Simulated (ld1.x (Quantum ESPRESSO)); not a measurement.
# An ultrasoft potential for Fr, from input to tests

Do these settings give a usable potential? It is generated, then checked for transferability, scattering, ghosts and hardness.

Method: ld1.x (Quantum ESPRESSO) 7.5, PBE, scalar-relativistic.

## 1. Settings

The settings as typed:

```
element                 : francium (Fr, Z = 87)
type                    : ultrasoft
frozen core             : [Xe] 4f14 5d10
valence charge          : 9
reference configuration : 6s2 6p6 7s1 7p0
partial waves           : 6s (bound): rcut 2.45, rcutus 2.60 bohr; 7s (bound): rcut 2.45, rcutus 2.60 bohr; 6p (bound): rcut 3.20, rcutus 3.60 bohr; 7p (bound, empty): rcut 3.20, rcutus 3.60 bohr; 6d channel at 0.3 Ry: rcut 2.85, rcutus 3.15 bohr; 6d channel at 2.05 Ry: rcut 2.85, rcutus 3.15 bohr; 5f channel at 0.3 Ry: rcut 3.20, rcutus 3.50 bohr
local potential         : all-electron potential smoothed inside 2.00 bohr (lloc = -1)
core correction         : Bessel-smoothed model core inside 1.95 bohr
augmentation charge     : PSQ, inside the norm-conserving radii
```

The outer shells as boxes (Hund's rule for the drawing; the calculation is spin-unpolarised):

```
[Xe] core
4f [↑↓][↑↓][↑↓][↑↓][↑↓][↑↓][↑↓]
5d [↑↓][↑↓][↑↓][↑↓][↑↓]
6s [↑↓]
6p [↑↓][↑↓][↑↓]
7s [↑ ]
7p [  ][  ][  ]
```

An earlier all-electron run gives the scale for the radii.

All-electron outer shells of the reference configuration (PBE, scalar-relativistic, ld1.x):

| shell | level (eV) | outermost node (bohr) | outermost maximum (bohr) |
| --- | --- | --- | --- |
| 5d | -57.62 | 0.47 | 0.90 |
| 6s | -28.45 | 0.88 | 1.58 |
| 6p | -12.21 | 1.01 | 1.93 |
| 7s | -2.17 | 2.12 | 4.58 |
| 7p | -0.61 | 2.81 | 7.00 |
| 6d | -0.22 | 1.29 | 4.81 |

## 2. Generation

File Fr.in:

```
 &input
   title='Fr', zed=87., rel=1, dft='PBE', iswitch=3,
   config='[Rn] 5f-2 6d-2 7s1 7p0',
   nld=4, rlderiv=3.90, eminld=-4.0, emaxld=5.0, deld=0.02
 /
 &inputp
   pseudotype=3, tm=.true., lloc=-1, rcloc=2.00,
   nlcc=.true., new_core_ps=.true., rcore=1.95,
   which_augfun='PSQ', rmatch_augfun_nc=.true.,
   file_pseudopw='Fr.UPF', file_wfcaegen='ae.wfc', file_wfcncgen='nc.wfc', file_beta='beta', file_chi='chi', file_wfcusgen='us.wfc'
 /
7
6S  1  0   2.00   0.00  2.45  2.60  0.0
7S  2  0   1.00   0.00  2.45  2.60  0.0
6P  2  1   6.00   0.00  3.20  3.60  0.0
7P  3  1   0.00   0.00  3.20  3.60  0.0
6D  3  2  -2.00   0.30  2.85  3.15  0.0
6D  3  2  -2.00   2.05  2.85  3.15  0.0
5F  4  3  -2.00   0.30  3.20  3.50  0.0
 &test
   configts(1)='6s2 6p6 7s1 7p0'
 /
```

On the command line:

```console
$ ld1.x < Fr.in > Fr.out
```

Output in Fr.out (without the banner and most projector matrices):

```text
     Program LD1 v.7.5

     !!!!!!!!!!!!!!!!!!! WARNING !!!!!!!!!!!!!!!!!!!!!!!
     Message from routine ld1_readin:
     US requires at least two energies per channel 5F
     !!!!!!!!!!!!!!!!!!!!!!!!!!!!!!!!!!!!!!!!!!!!!!!!!!!
     --------------------------- All-electron run ----------------------------

     Fr
     scalar relativistic calculation

     atomic number is 87.00
     dft =PBE   lsd =0 sic =0 latt =0  beta=0.20 tr2=1.0E-14
     Exchange-correlation= PBE
                           (   1   4   3   4   0   0   0)
     mesh =1287 r(mesh) = 100.39294 a.u. xmin = -7.00 dx = 0.01250
     1 Ry =  13.60569312 eV, c = 137.03599908

     n l     nl                  e(Ry)          e(Ha)          e(eV)
     1 0     1S 1( 2.00)     -7454.2557     -3727.1278   -101420.3152
     2 0     2S 1( 2.00)     -1363.6448      -681.8224    -18553.3321
     2 1     2P 1( 6.00)     -1152.1225      -576.0612    -15675.4247
     3 0     3S 1( 2.00)      -336.3703      -168.1851     -4576.5508
     3 1     3P 1( 6.00)      -276.7859      -138.3930     -3765.8646
     4 0     4S 1( 2.00)       -81.3830       -40.6915     -1107.2723
     4 1     4P 1( 6.00)       -61.8903       -30.9452      -842.0611
     3 2     3D 1(10.00)      -220.7715      -110.3858     -3003.7498
     5 0     5S 1( 2.00)       -16.3009        -8.1504      -221.7846
     5 1     5P 1( 6.00)       -10.5502        -5.2751      -143.5433
     4 2     4D 1(10.00)       -40.8189       -20.4095      -555.3701
     6 0     6S 1( 2.00)        -2.0914        -1.0457       -28.4553
     5 2     5D 1(10.00)        -4.2350        -2.1175       -57.6198
     4 3     4F 1(14.00)       -17.9464        -8.9732      -244.1736
     6 1     6P 1( 6.00)        -0.8972        -0.4486       -12.2075
     7 0     7S 1( 1.00)        -0.1594        -0.0797        -2.1693
     7 1     7P 1( 0.00)        -0.0445        -0.0223        -0.6055

     final scf error:  1.7E-15 reached in  26 iterations

     Etot =  -48517.208602 Ry,  -24258.604301 Ha, -660110.251428 eV

     Ekin =   55907.774861 Ry,   27953.887430 Ha,  760664.027947 eV
     Encl = -121919.753412 Ry,  -60959.876706 Ha,-1658802.750553 eV
     Eh   =   18350.519882 Ry,    9175.259941 Ha,  249671.542162 eV
     Exc  =    -855.749933 Ry,    -427.874967 Ha,  -11643.070984 eV

     normalization and overlap integrals

     s(1S/1S) =  1.000000  <r> =   0.0148  <r2> =    0.0003  r(max) =   0.0090
     s(2S/2S) =  1.000000  <r> =   0.0622  <r2> =    0.0046  r(max) =   0.0528
     s(2P/2P) =  1.000000  <r> =   0.0572  <r2> =    0.0040  r(max) =   0.0443
     s(3S/3S) =  1.000000  <r> =   0.1604  <r2> =    0.0295  r(max) =   0.1491
     s(3P/3P) =  1.000000  <r> =   0.1635  <r2> =    0.0310  r(max) =   0.1491
     s(4S/4S) =  1.000000  <r> =   0.3501  <r2> =    0.1382  r(max) =   0.3317
     s(4P/4P) =  1.000000  <r> =   0.3751  <r2> =    0.1597  r(max) =   0.3531
     s(3D/3D) =  1.000000  <r> =   0.1484  <r2> =    0.0258  r(max) =   0.1220
     s(5S/5S) =  1.000000  <r> =   0.7497  <r2> =    0.6284  r(max) =   0.7023
     s(5P/5P) =  1.000000  <r> =   0.8475  <r2> =    0.8070  r(max) =   0.7859
     s(4D/4D) =  1.000000  <r> =   0.3914  <r2> =    0.1764  r(max) =   0.3576
     s(6S/6S) =  1.000000  <r> =   1.7622  <r2> =    3.4830  r(max) =   1.5826
     s(5D/5D) =  1.000000  <r> =   1.0341  <r2> =    1.2213  r(max) =   0.9018
     s(4F/4F) =  1.000000  <r> =   0.3972  <r2> =    0.1863  r(max) =   0.3156
     s(6P/6P) =  1.000000  <r> =   2.2592  <r2> =    5.7989  r(max) =   1.9330
     s(7S/7S) =  1.000000  <r> =   5.5138  <r2> =   34.7146  r(max) =   4.5795
     s(7P/7P) =  1.000000  <r> =   8.5605  <r2> =   84.0923  r(max) =   7.0048

     ------------------------ End of All-electron run ------------------------

     --------------------- Generating US pseudopotential ---------------------

      Generating local potential from pseudized AE potential:
      Matching radius rcloc =   2.0000

      Local pseudo, rcloc= 1.982 Estimated cut-off energy=     6.37 Ry

      Computing core charge for nlcc:

       r > 1.96 : true rho core
      Core charge pseudized with two Bessel functions
      Integrated core pseudo-charge :   7.64
      Wfc-us  6S rcutus= 2.609  Estimated cut-off energy=     7.95 Ry
      Wfc-us  7S rcutus= 2.609  Estimated cut-off energy=    15.55 Ry
      Wfc-us  6P rcutus= 3.611  Estimated cut-off energy=     6.55 Ry
      Wfc-us  7P rcutus= 3.611  Estimated cut-off energy=    12.09 Ry
      Wfc-us  6D rcutus= 3.187  Estimated cut-off energy=    11.27 Ry
      Wfc-us  6D rcutus= 3.187  Estimated cut-off energy=    18.92 Ry
      Wfc-us  5F rcutus= 3.522  Estimated cut-off energy=    11.86 Ry

      Problem with multipole  7  3:  7  3 l3=  6     -0.0000175

     Q pseudized with Bessel functions
     Expected ecutrho=      66.1562 due to l1=  2   l2=  3

     ------------------- End of pseudopotential generation -------------------

     [... the all-electron block is printed once more ...]


     Computing logarithmic derivative in   3.91714
     Computing logarithmic derivative in   3.91714
     Computing the partial wave expansion
     R is outside the sphere for l=    0 j= 0.00
     R is outside the sphere for l=    0 j= 0.00
     R is outside the sphere for l=    1 j= 0.00
     R is outside the sphere for l=    1 j= 0.00
     R is outside the sphere for l=    2 j= 0.00
     R is outside the sphere for l=    2 j= 0.00
     R is outside the sphere for l=    3 j= 0.00

     ---------------------- Testing the pseudopotential ----------------------

     Fr
     scalar relativistic calculation

     atomic number is 87.00   valence charge is  9.00
     dft =PBE   lsd =0 sic =0 latt =0  beta=0.20 tr2=1.0E-14
     mesh =1287 r(mesh) = 100.39294 xmin = -7.00 dx = 0.01250

     n l     nl             e AE (Ry)        e PS (Ry)    De AE-PS (Ry)
     1 0     6S   1( 2.00)       -2.09143       -2.09140       -0.00002
     2 1     6P   1( 6.00)       -0.89723       -0.89721       -0.00002
     2 0     7S   1( 1.00)       -0.15944       -0.15944       -0.00000
     3 1     7P   1( 0.00)       -0.04450       -0.04451        0.00000

     eps = 4.6E-16  iter =  7

     Etot =  -48517.208602 Ry,  -24258.604301 Ha, -660110.251428 eV
     Etotps =   -50.013247 Ry,     -25.006623 Ha,    -680.464887 eV

     Ekin =       9.262899 Ry,       4.631449 Ha,     126.028159 eV
     Encl =     -85.084216 Ry,     -42.542108 Ha,   -1157.629727 eV
     Ehrt =      31.534615 Ry,      15.767308 Ha,     429.050294 eV
     Ecxc =     -17.986184 Ry,      -8.993092 Ha,    -244.714495 eV
     (Ecc =      -9.912275 Ry,      -4.956137 Ha,    -134.863367 eV)
     Epseu=      12.259639 Ry,       6.129819 Ha,     166.800881 eV

     ---------------------- End of pseudopotential test ----------------------
```

Run time: 1.9 s. Hardware: 1 thread of Neoverse-V1, shared host. This counts the later configuration tests of the new file too.

All-electron and pseudo partial waves u(r) = r·R(r), from the program's wave files:

```
r (bohr)    7s AE    7s PS
   0.180  -0.0047  -0.1113
   0.360  -0.0353  -0.2117
   0.540   0.1218  -0.2915
   0.720   0.0949  -0.3444
   0.900  -0.0291  -0.3672
   1.080  -0.1421  -0.3605
   1.260  -0.2036  -0.3281
   1.440  -0.2129  -0.2755
   1.620  -0.1827  -0.2093
   1.800  -0.1271  -0.1354
   1.980  -0.0578  -0.0587
   2.160   0.0164   0.0172
   2.340   0.0898   0.0902
   2.520   0.1586   0.1586
   2.700   0.2208   0.2208
   2.880   0.2755   0.2755
   3.060   0.3223   0.3223
   3.240   0.3617   0.3617
   3.420   0.3940   0.3940
   3.600   0.4200   0.4200
   3.780   0.4401   0.4401
   3.960   0.4550   0.4550
   4.140   0.4655   0.4655
   4.320   0.4720   0.4720
   4.500   0.4751   0.4751
   4.680   0.4752   0.4752
```

## 3. Configuration tests

File Fr.test.in:

```
 &input
   title='Fr', zed=87., rel=1, dft='PBE', iswitch=2,
   config='[Rn] 5f-2 6d-2 7s1 7p0'
 /
 &test
   file_pseudo='Fr.UPF', nconf=6,
   configts(1)='6s2 6p6 7s1 7p0',
   configts(2)='6s2 6p6 7s0 7p0',
   configts(3)='6s2 6p6 7s0.5 7p0',
   configts(4)='6s2 6p6 7s0 7p1',
   configts(5)='6s1 6p6 7s1 7p0',
   configts(6)='6s2 6p5 7s1 7p0'
 /
```

On the command line:

```console
$ ld1.x < Fr.test.in > Fr.test.out
```

Fr.test.out, the pseudopotential blocks:

```text
     ---------------------- Testing the pseudopotential ----------------------

     Fr
     scalar relativistic calculation

     atomic number is 87.00   valence charge is  9.00
     dft =PBE   lsd =0 sic =0 latt =0  beta=0.20 tr2=1.0E-14
     mesh =1287 r(mesh) = 100.39294 xmin = -7.00 dx = 0.01250

     n l     nl             e AE (Ry)        e PS (Ry)    De AE-PS (Ry)
     1 0     6S   1( 2.00)       -2.09143       -2.09140       -0.00002
     2 1     6P   1( 6.00)       -0.89723       -0.89721       -0.00002
     2 0     7S   1( 1.00)       -0.15944       -0.15944       -0.00000
     3 1     7P   1( 0.00)       -0.04450       -0.04451        0.00000

     eps = 4.6E-16  iter =  7

     Etot =  -48517.208602 Ry,  -24258.604301 Ha, -660110.251427 eV
     Etotps =   -50.013247 Ry,     -25.006623 Ha,    -680.464887 eV

     Ekin =       9.262899 Ry,       4.631449 Ha,     126.028159 eV
     Encl =     -85.084216 Ry,     -42.542108 Ha,   -1157.629727 eV
     Ehrt =      31.534615 Ry,      15.767308 Ha,     429.050294 eV
     Ecxc =     -17.986184 Ry,      -8.993092 Ha,    -244.714495 eV
     (Ecc =      -9.912275 Ry,      -4.956137 Ha,    -134.863367 eV)
     Epseu=      12.259639 Ry,       6.129819 Ha,     166.800881 eV

     ---------------------- End of pseudopotential test ----------------------

     ---------------------- Testing the pseudopotential ----------------------

     Fr
     scalar relativistic calculation

     atomic number is 87.00   valence charge is  9.00
     dft =PBE   lsd =0 sic =0 latt =0  beta=0.20 tr2=1.0E-14
     mesh =1287 r(mesh) = 100.39294 xmin = -7.00 dx = 0.01250

     n l     nl             e AE (Ry)        e PS (Ry)    De AE-PS (Ry)
     1 0     6S   1( 2.00)       -2.47981       -2.47863       -0.00118
     2 1     6P   1( 6.00)       -1.27992       -1.27873       -0.00119
     2 0     7S   1( 0.00)       -0.43689       -0.43686       -0.00003
     3 1     7P   1( 0.00)       -0.24530       -0.24538        0.00008

     eps = 6.7E-17  iter = 12

     Etot =  -48516.911994 Ry,  -24258.455997 Ha, -660106.215868 eV
     Etotps =   -49.716642 Ry,     -24.858321 Ha,    -676.429377 eV
     dEtot_ae =       0.296608 Ry
     dEtot_ps =       0.296605 Ry,   Delta E=       0.000004 Ry

     Ekin =       9.154372 Ry,       4.577186 Ha,     124.551577 eV
     Encl =     -81.546844 Ry,     -40.773422 Ha,   -1109.501329 eV
     Ehrt =      28.277363 Ry,      14.138681 Ha,     384.733123 eV
     Ecxc =     -17.774030 Ry,      -8.887015 Ha,    -241.827994 eV
     (Ecc =      -9.912275 Ry,      -4.956137 Ha,    -134.863367 eV)
     Epseu=      12.172496 Ry,       6.086248 Ha,     165.615246 eV

     ---------------------- End of pseudopotential test ----------------------

     ---------------------- Testing the pseudopotential ----------------------

     Fr
     scalar relativistic calculation

     atomic number is 87.00   valence charge is  9.00
     dft =PBE   lsd =0 sic =0 latt =0  beta=0.20 tr2=1.0E-14
     mesh =1287 r(mesh) = 100.39294 xmin = -7.00 dx = 0.01250

     n l     nl             e AE (Ry)        e PS (Ry)    De AE-PS (Ry)
     1 0     6S   1( 2.00)       -2.27376       -2.27324       -0.00052
     2 1     6P   1( 6.00)       -1.07753       -1.07702       -0.00050
     2 0     7S   1( 0.50)       -0.29443       -0.29441       -0.00002
     3 1     7P   1( 0.00)       -0.14746       -0.14742       -0.00004

     eps = 7.8E-15  iter = 11

     Etot =  -48517.095869 Ry,  -24258.547934 Ha, -660108.717608 eV
     Etotps =   -49.900513 Ry,     -24.950257 Ha,    -678.931071 eV
     dEtot_ae =       0.112734 Ry
     dEtot_ps =       0.112733 Ry,   Delta E=       0.000000 Ry

     Ekin =       9.217109 Ry,       4.608555 Ha,     125.405157 eV
     Encl =     -83.432549 Ry,     -41.716274 Ha,   -1135.157652 eV
     Ehrt =      29.962715 Ry,      14.981358 Ha,     407.663509 eV
     Ecxc =     -17.884861 Ry,      -8.942430 Ha,    -243.335930 eV
     (Ecc =      -9.912275 Ry,      -4.956137 Ha,    -134.863367 eV)
     Epseu=      12.237072 Ry,       6.118536 Ha,     166.493846 eV

     ---------------------- End of pseudopotential test ----------------------

     ---------------------- Testing the pseudopotential ----------------------

     Fr
     scalar relativistic calculation

     atomic number is 87.00   valence charge is  9.00
     dft =PBE   lsd =0 sic =0 latt =0  beta=0.20 tr2=1.0E-14
     mesh =1287 r(mesh) = 100.39294 xmin = -7.00 dx = 0.01250

     n l     nl             e AE (Ry)        e PS (Ry)    De AE-PS (Ry)
     1 0     6S   1( 2.00)       -2.20047       -2.20366        0.00319
     2 1     6P   1( 6.00)       -1.00254       -1.00450        0.00195
     2 0     7S   1( 0.00)       -0.21564       -0.21628        0.00064
     3 1     7P   1( 1.00)       -0.09354       -0.09339       -0.00014

     eps = 6.4E-15  iter = 16

     Etot =  -48517.090508 Ry,  -24258.545254 Ha, -660108.644679 eV
     Etotps =   -49.894869 Ry,     -24.947435 Ha,    -678.854281 eV
     dEtot_ae =       0.118094 Ry
     dEtot_ps =       0.118377 Ry,   Delta E=      -0.000284 Ry

     Ekin =       9.535485 Ry,       4.767743 Ha,     129.736887 eV
     Encl =     -83.945084 Ry,     -41.972542 Ha,   -1142.131055 eV
     Ehrt =      30.597643 Ry,      15.298821 Ha,     416.302139 eV
     Ecxc =     -17.893386 Ry,      -8.946693 Ha,    -243.451919 eV
     (Ecc =      -9.912275 Ry,      -4.956137 Ha,    -134.863367 eV)
     Epseu=      11.810473 Ry,       5.905236 Ha,     160.689668 eV

     ---------------------- End of pseudopotential test ----------------------
```

2 tests gave no usable energy difference (6s1 6p6 7s1 7p0; 6s2 6p5 7s1 7p0); the test run stopped with "negative rho".

The tests as a table, with energies relative to 6s2 6p6 7s1 7p0.

| valence configuration | charge | ΔE all-electron (eV) | error AE − PS (meV) |
| --- | --- | --- | --- |
| 6s2 6p6 7s0 7p0 | +1 | 4.036 | +0.1 |
| 6s2 6p6 7s0.5 7p0 | +0.5 | 1.534 | 0.0 |
| 6s2 6p6 7s0 7p1 | 0 | 1.607 | -3.9 |

## 4. Logarithmic derivatives

Taken from the files of the generation run. The phase is arctan(r·u′/u) with u = r·R, unwrapped, with energies in Ry. A pole is an energy at which the radial function vanishes at the test radius. The pseudo phase is shifted by a multiple of π to meet the all-electron one at the reference energy. Levels narrower than the energy grid can be missing from the poles. Left out: s, p, where the overlap operator is not positive , so their phases aren't trusted. The last column is the largest difference on the grid between −1 and +1 Ry.

| channel | radius (bohr) | reference (Ry) | poles AE | poles PS | window around the reference with phases within 0.05 rad (Ry) | largest difference near zero (rad) |
| --- | --- | --- | --- | --- | --- | --- |
| d | 3.92 | 0.30 | 0.73, 4.19 | 0.73, 4.04 | below 4.9 | 0.002 |
| f | 3.92 | 0.30 | 0.81, 2.92 | 0.99, 1.96 | below 0.4 | 0.134 |

Phases (rad) along the scan:

```
E (Ry)    f AE    f PS    d AE    d PS
 -4.00   1.449   1.449   1.442   1.442
 -3.52   1.442   1.442   1.433   1.433
 -3.04   1.433   1.433   1.422   1.422
 -2.56   1.422   1.423   1.408   1.408
 -2.08   1.408   1.410   1.389   1.389
 -1.60   1.390   1.392   1.362   1.361
 -1.12   1.363   1.366   1.316   1.315
 -0.64   1.320   1.324   1.216   1.215
 -0.16   1.228   1.234   0.766   0.764
  0.32   0.769   0.769  -1.274  -1.274
  0.80  -1.562  -1.434  -1.595  -1.595
  1.28  -2.009  -1.682  -1.737  -1.738
  1.76  -3.962  -1.824  -1.966  -1.967
  2.24  -4.544  -5.170  -3.294  -3.295
  2.72  -4.677  -5.944  -4.401  -4.405
  3.20  -4.755  -7.218  -4.585  -4.590
  3.68  -4.836  -7.562  -4.662  -4.670
  4.16  -4.995  -7.684  -4.710  -4.725
  4.64  -6.090  -7.747  -4.751  -4.782
```

## 5. Cutoff and ghost test in a Bessel basis

This step uses the generator's waves and projectors in a separate script. Basis: spherical Bessel functions vanishing at 20 bohr, q² up to the cutoff; potential fixed at the reference.

No cutoffs are read. The overlap operator is not positive in s, p (lowest eigenvalue -0.298), so the test is not defined there. The ghost test is not conclusive.

## 6. Summary of results

| quantity | value |
| --- | --- |
| cutoffs | not determined |
| bound ghosts | not determined |
| largest test error (AE − PS) | -3.9 meV, for 6s2 6p6 7s0 7p1 (2 tests unsolved) |
| largest phase difference near zero energy, channels read | 0.134 rad |
| lowest eigenvalue of the overlap (Bessel basis) | -0.298 (p) |
| density cutoff estimated by the generator | 66 Ry |

The overlap operator is not positive definite in s, p, so a plane-wave run would break down once the basis is large enough. The worst unpolarised test, 6s2 6p6 7s0 7p1, is off by 3.9 meV on 1.6 eV; by total energies transferability rates as very good where solved. The test run broke off, so later configurations gave nothing; the verdict rests on few tests. No cutoffs are read. Ghosts could not be judged. Of the channels read, f scatters worst near zero energy, by up to 0.13 rad. In the f channel the atom's pole at 2.92 Ry sits lower, at 1.96 Ry, in the pseudo curve.
